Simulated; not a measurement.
**BaScO2F: biaxial against axial strain**

Method: DFT LDA, scalar-relativistic, plane waves, PAW.

## 1. Starting point

Symmetry: P4/mmm, No. 123, tetragonal system. Conventional cell: a = 4.207 Å, b = 4.207 Å, c = 4.211 Å, α = 90.00°, β = 90.00°, γ = 90.00°. Ba (site symmetry 4/mmm) has 4 F at 2.97 Å and 8 O at 2.98 Å as nearest neighbours. Around Sc (site symmetry 4/mmm) lie 4 O at 2.10 Å and 2 F at 2.11 Å. O (site symmetry mmm) is surrounded by 2 Sc at 2.10 Å and 4 Ba at 2.98 Å. F (site symmetry 4/mmm) is surrounded by 2 Sc at 2.11 Å and 4 Ba at 2.97 Å.

As a file:

```
Ba Sc O F
1.0
     4.20695    0.00000    0.00000
     0.00000    4.20695    0.00000
     0.00000    0.00000    4.21141
Ba Sc O F
1 1 2 1
Direct
  0.50000 0.50000 0.50000
  0.00000 0.00000 0.00000
  0.50000 0.00000 0.00000
  0.00000 0.50000 0.00000
  0.00000 0.00000 0.50000
```

Source of the structure: the Materials Project (structure only). Such an entry need not be the stable form.

## 2. Probe: one point on a coarse mesh

Contents of input.yaml:

```yaml
crystal:
  lattice:
    - [4.206947, 0.0, 0.0]
    - [0.0, 4.206947, 0.0]
    - [0.0, 0.0, 4.211413]
  atoms:
    - { symbol: Ba, position: [0.5, 0.5, 0.5] }
    - { symbol: Sc, position: [0.0, 0.0, 0.0] }
    - { symbol: O, position: [0.5, 0.0, 0.0] }
    - { symbol: O, position: [0.0, 0.5, 0.0] }
    - { symbol: F, position: [0.0, 0.0, 0.5] }
basis:
  ecutwfc: 420
kpoints:
  mp_grid: { grid: [4, 4, 4] }
hamiltonian:
  xc: lda
scf:
  occupations: { method: gaussian, width: 0.1 }
output:
  forces: true
  stress: true
  eigenvalues: true
```

Q: Estimate wall time and peak memory on 1 thread of an Arm CPU, shared host.

About 2.6 s, with a peak of 0.35 GiB.
